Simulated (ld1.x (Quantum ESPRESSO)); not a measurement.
**Thorium: generating and testing a TM potential**

Aim: build the potential from the settings below, then test how well it stands in for the atom: other configurations, scattering, ghost states and the plane-wave cutoff that it needs.

Program: ld1.x (Quantum ESPRESSO) 7.5. Reference atom: PBE, scalar-relativistic, spherical and spin-unpolarised. All values are calculated.

## (1) The design

The settings as typed:

| Property | Result |
| --- | --- |
| element | thorium (Th, Z = 90) |
| type | norm-conserving Troullier–Martins (Kleinman–Bylander form) |
| frozen core | [Rn] |
| valence charge | 4 |
| reference configuration | 5f0 6d2 7s2 7p0 |
| partial waves | 7s (bound): rc 3.70 bohr; 7p (bound, empty): rc 4.20 bohr; 5f (bound, empty): rc 1.90 bohr; 6d (bound): rc 3.90 bohr |
| local potential | the d channel |
| core correction | not asked for |

An earlier all-electron run gives the scale for the radii.

All-electron outer shells of the reference configuration (PBE, scalar-relativistic, ld1.x):

```
shell  level (eV)  outermost node (bohr)  outermost maximum (bohr)
   6s      -45.89                   0.81                      1.42
   6p      -23.33                   0.93                      1.67
   7s       -4.41                   1.82                      3.53
   5f       -3.80                   0.46                      1.15
   6d       -3.08                   1.13                      2.43
   7p       -1.25                   2.27                      4.89
```

## (2) The generation run

Th.in reads:

```
 &input
   title='Th', zed=90., rel=1, dft='PBE', iswitch=3,
   config='[Rn] 5f0 6d2 7s2 7p0',
   nld=4, rlderiv=4.55, eminld=-2.0, emaxld=5.0, deld=0.02
 /
 &inputp
   pseudotype=2, tm=.true., lloc=2,
   nlcc=.false.,
   file_pseudopw='Th.UPF', file_wfcaegen='ae.wfc', file_wfcncgen='nc.wfc', file_beta='beta', file_chi='chi'
 /
4
7S  1  0   2.00   0.00  3.70  3.70  0.0
7P  2  1   0.00   0.00  4.20  4.20  0.0
5F  4  3   0.00   0.00  1.90  1.90  0.0
6D  3  2   2.00   0.00  3.90  3.90  0.0
 &test
   configts(1)='5f0 6d2 7s2 7p0'
 /
```

Started as:

```console
$ ld1.x < Th.in > Th.out
```

What the program wrote to Th.out (without the banner and most projector matrices):

```text
     Program LD1 v.7.5
     --------------------------- All-electron run ----------------------------

     Th
     scalar relativistic calculation

     atomic number is 90.00
     dft =PBE   lsd =0 sic =0 latt =0  beta=0.20 tr2=1.0E-14
     Exchange-correlation= PBE
                           (   1   4   3   4   0   0   0)
     mesh =1289 r(mesh) =  99.50325 a.u. xmin = -7.00 dx = 0.01250
     1 Ry =  13.60569312 eV, c = 137.03599908

     n l     nl                  e(Ry)          e(Ha)          e(eV)
     1 0     1S 1( 2.00)     -8089.5431     -4044.7715   -110063.8403
     2 0     2S 1( 2.00)     -1500.0551      -750.0275    -20409.2891
     2 1     2P 1( 6.00)     -1254.6239      -627.3120    -17070.0280
     3 0     3S 1( 2.00)      -375.9619      -187.9809     -5115.2219
     3 1     3P 1( 6.00)      -307.4729      -153.7365     -4183.3821
     4 0     4S 1( 2.00)       -94.5304       -47.2652     -1286.1518
     4 1     4P 1( 6.00)       -72.1496       -36.0748      -981.6452
     3 2     3D 1(10.00)      -246.2264      -123.1132     -3350.0809
     5 0     5S 1( 2.00)       -20.8196       -10.4098      -283.2655
     5 1     5P 1( 6.00)       -14.0063        -7.0031      -190.5651
     4 2     4D 1(10.00)       -48.9976       -24.4988      -666.6457
     6 0     6S 1( 2.00)        -3.3726        -1.6863       -45.8869
     5 2     5D 1(10.00)        -6.6807        -3.3403       -90.8955
     4 3     4F 1(14.00)       -24.2109       -12.1054      -329.4061
     6 1     6P 1( 6.00)        -1.7146        -0.8573       -23.3285
     5 3     5F 1( 0.00)        -0.2796        -0.1398        -3.8045
     6 2     6D 1( 2.00)        -0.2267        -0.1133        -3.0843
     7 0     7S 1( 2.00)        -0.3244        -0.1622        -4.4131
     7 1     7P 1( 0.00)        -0.0917        -0.0459        -1.2482

     final scf error:  5.5E-15 reached in  25 iterations

     Etot =  -52895.233354 Ry,  -26447.616677 Ha, -719676.312682 eV

     Ekin =   61732.312656 Ry,   30866.156328 Ha,  839910.901767 eV
     Encl = -133468.827397 Ry,  -66734.413699 Ha,-1815935.907054 eV
     Eh   =   19748.167878 Ry,    9874.083939 Ha,  268687.511892 eV
     Exc  =    -906.886491 Ry,    -453.443245 Ha,  -12338.819287 eV

     normalization and overlap integrals

     s(1S/1S) =  1.000000  <r> =   0.0141  <r2> =    0.0003  r(max) =   0.0084
     s(2S/2S) =  1.000000  <r> =   0.0592  <r2> =    0.0042  r(max) =   0.0498
     s(2P/2P) =  1.000000  <r> =   0.0549  <r2> =    0.0037  r(max) =   0.0423
     s(3S/3S) =  1.000000  <r> =   0.1527  <r2> =    0.0267  r(max) =   0.1405
     s(3P/3P) =  1.000000  <r> =   0.1565  <r2> =    0.0284  r(max) =   0.1441
     s(4S/4S) =  1.000000  <r> =   0.3316  <r2> =    0.1240  r(max) =   0.3167
     s(4P/4P) =  1.000000  <r> =   0.3565  <r2> =    0.1442  r(max) =   0.3371
     s(3D/3D) =  1.000000  <r> =   0.1422  <r2> =    0.0236  r(max) =   0.1165
     s(5S/5S) =  1.000000  <r> =   0.6972  <r2> =    0.5430  r(max) =   0.6621
     s(5P/5P) =  1.000000  <r> =   0.7848  <r2> =    0.6909  r(max) =   0.7318
     s(4D/4D) =  1.000000  <r> =   0.3707  <r2> =    0.1581  r(max) =   0.3371
     s(6S/6S) =  1.000000  <r> =   1.5341  <r2> =    2.6264  r(max) =   1.4193
     s(5D/5D) =  1.000000  <r> =   0.9287  <r2> =    0.9792  r(max) =   0.8292
     s(4F/4F) =  1.000000  <r> =   0.3702  <r2> =    0.1610  r(max) =   0.2975
     s(6P/6P) =  1.000000  <r> =   1.8774  <r2> =    3.9618  r(max) =   1.6698
     s(5F/5F) =  1.000000  <r> =   1.6009  <r2> =    3.2182  r(max) =   1.1476
     s(6D/6D) =  1.000000  <r> =   3.1485  <r2> =   11.7241  r(max) =   2.4295
     s(7S/7S) =  1.000000  <r> =   4.0641  <r2> =   18.6376  r(max) =   3.5349
     s(7P/7P) =  1.000000  <r> =   5.9758  <r2> =   40.9644  r(max) =   4.8924

     ------------------------ End of All-electron run ------------------------

     --------------------- Generating NC pseudopotential ---------------------

      Generating local pot.: lloc=2, matching radius rcloc =   3.9000

      Wfc   7S  rcut= 3.670  Using Troullier-Martins method

      Wfc   7P  rcut= 4.159  Using Troullier-Martins method

      Wfc   5F  rcut= 1.916  Using Troullier-Martins method

     ------------------- End of pseudopotential generation -------------------

     [... the all-electron block is printed once more ...]


     Computing logarithmic derivative in   4.56747
     Computing logarithmic derivative in   4.56747
     Computing the partial wave expansion
     R is outside the sphere for l=    0 j= 0.00
     R is outside the sphere for l=    1 j= 0.00
       no projector for channel:   2
     R is outside the sphere for l=    3 j= 0.00

     ---------------------- Testing the pseudopotential ----------------------

     Th
     scalar relativistic calculation

     atomic number is 90.00   valence charge is  4.00
     dft =PBE   lsd =0 sic =0 latt =0  beta=0.20 tr2=1.0E-14
     mesh =1289 r(mesh) =  99.50325 xmin = -7.00 dx = 0.01250

     n l     nl             e AE (Ry)        e PS (Ry)    De AE-PS (Ry)
     4 3     5F   1( 0.00)       -0.27963       -0.27963       -0.00000
     3 2     6D   1( 2.00)       -0.22669       -0.22669        0.00000
     1 0     7S   1( 2.00)       -0.32436       -0.32436        0.00000
     2 1     7P   1( 0.00)       -0.09174       -0.09174       -0.00000

     eps = 6.6E-15  iter = 35

     Etot =  -52895.233354 Ry,  -26447.616677 Ha, -719676.312682 eV
     Etotps =    -4.683725 Ry,      -2.341862 Ha,     -63.725323 eV

     Ekin =       2.874681 Ry,       1.437341 Ha,      39.112032 eV
     Encl =     -10.722489 Ry,      -5.361245 Ha,    -145.886897 eV
     Ehrt =       3.987676 Ry,       1.993838 Ha,      54.255096 eV
     Ecxc =      -1.388257 Ry,      -0.694128 Ha,     -18.888197 eV
     Epseu=       0.564664 Ry,       0.282332 Ha,       7.682644 eV

     ---------------------- End of pseudopotential test ----------------------
```

It took 2.4 s on 1 thread of Neoverse-V2, shared host. (Generation and the later configuration tests together.)

All-electron and pseudo partial waves u(r) = r·R(r), from the program's wave files:

```
r (bohr)    7s AE   7s PS
   0.210  -0.0893  0.0106
   0.420   0.0823  0.0223
   0.630   0.1596  0.0360
   0.840  -0.0563  0.0530
   1.050  -0.2390  0.0748
   1.260  -0.2852  0.1029
   1.470  -0.2206  0.1389
   1.680  -0.0952  0.1837
   1.890   0.0498  0.2375
   2.100   0.1889  0.2987
   2.310   0.3089  0.3638
   2.520   0.4050  0.4275
   2.730   0.4770  0.4840
   2.940   0.5272  0.5286
   3.150   0.5586  0.5587
   3.360   0.5744  0.5744
   3.570   0.5774  0.5774
   3.780   0.5704  0.5704
   3.990   0.5556  0.5556
   4.200   0.5350  0.5350
   4.410   0.5101  0.5101
   4.620   0.4824  0.4824
   4.830   0.4530  0.4530
   5.040   0.4228  0.4228
   5.250   0.3927  0.3927
   5.460   0.3631  0.3631
```

(Part 1 of 2 ends here.)
